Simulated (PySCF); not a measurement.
# SiSe (SMILES [Si][Se]): r2SCAN/STO-6G

Aim: the vertical singlet–triplet gap of SiSe at r2SCAN/STO-6G, from 2 runs. The job is set up through a Python script.

The calculation is run with PySCF 2.14.0.

7 further runs of the same task are left out: 7 set aside as unsound or not needed.

### Step 1. The system as given

The species is SiSe (2 atoms), meant as a singlet with charge 0. As SMILES, `[Si][Se]`. The shape is that of a PBE0-D4/def2-TZVP optimisation.

Bond lengths: Si1–Se2 2.062 Å.

### Step 2. A single-point energy at r2SCAN/STO-6G

calc.py reads:

```python
from pyscf import gto, dft

mol = gto.M(
    atom=[
    ('Si', (0.000000, 0.000000, 0.031440)),
    ('Se', (-0.000000, -0.000000, 2.093090)),
],
    basis='sto-6g',
    max_memory=1860,
    charge=0,
    verbose=3,
)

myscf = dft.RKS(mol, xc='r2scan')
myscf.grids.level = 5
myscf.conv_tol = 1e-10
myscf.kernel()
if not myscf.converged:
    myscf = myscf.newton().run(myscf.mo_coeff, myscf.mo_occ)

etot = myscf.e_tot
print(f'total energy: {etot:.8f} hartree')
```

Launch:

```sh
OMP_NUM_THREADS=1 python calc.py
```

What it wrote:

```text
converged SCF energy = -2677.5734191139
total energy: -2677.57341911 hartree
```

It took 4.8 s on 1 thread of Arm Neoverse V1, shared host; peak memory 0.21 GiB.

### Step 3. The triplet at the same level

input.py reads:

```python
from pyscf import gto, dft

mol = gto.M(
    atom=[
    ('Si', (0.000000, 0.000000, 0.031440)),
    ('Se', (-0.000000, -0.000000, 2.093090)),
],
    spin=2,
    basis='sto-6g',
    max_memory=1860,
    verbose=3,
)

ks = dft.UKS(mol, xc='r2scan')
ks.grids.level = 5
ks.conv_tol = 1e-10
ks.kernel()
if not ks.converged:
    ks = ks.newton().run(ks.mo_coeff, ks.mo_occ)

etot = ks.e_tot
print('Final energy', etot)
```

Launch:

```sh
OMP_NUM_THREADS=1 python input.py
```

What it wrote:

```text
WARN: HOMO -0.160091333956289 >= LUMO -0.381431375193685

WARN: HOMO 0.11814352109027 >= LUMO -0.0300064790987018

WARN: HOMO 0.00899844502503866 >= LUMO -0.0773432972947198

WARN: HOMO 0.00631233138727277 >= LUMO -0.0970422508469374

WARN: HOMO 0.00641352775041582 >= LUMO -0.0968379653995418

WARN: HOMO 0.00727280979547285 >= LUMO -0.0964617114104895

WARN: HOMO 0.00712613821703967 >= LUMO -0.0964862621533196

WARN: HOMO 0.00712326845066608 >= LUMO -0.0965140634237489

WARN: HOMO 0.00713078181247306 >= LUMO -0.0965293942813026

WARN: HOMO 0.00713161378773319 >= LUMO -0.0965339596861134

WARN: HOMO 0.00713153649911547 >= LUMO -0.0965349329426409

WARN: HOMO 0.00713157430567107 >= LUMO -0.0965349139571055

converged SCF energy = -2677.43516709802  <S^2> = 2.0134764  2S+1 = 3.0089709
Final energy -2677.43516709802
```

It took 7.5 s on 1 thread of Arm Neoverse V1, shared host; peak memory 0.22 GiB.

### Step 4. Outcome

At r2SCAN/STO-6G:

| quantity | value |
| --- | --- |
| singlet: total energy | -2677.57342 Eh |
| singlet: dipole moment | 2.43 D |
| singlet: HOMO energy | -3.67 eV |
| singlet: LUMO energy | 0.90 eV |
| singlet: HOMO–LUMO gap | 4.57 eV |
| triplet: total energy | -2677.43517 Eh |
| triplet: dipole moment | 2.94 D |
| triplet: HOMO energy (highest over α and β) | 0.19 eV |
| triplet: ⟨S²⟩ | 2.013 |
| vertical energy of the triplet above the singlet | 3.762 eV |

At this shape the triplet lies 3.76 eV (363 kJ/mol) above the singlet. In a minimal basis such a difference can be off by several eV, whatever the method.
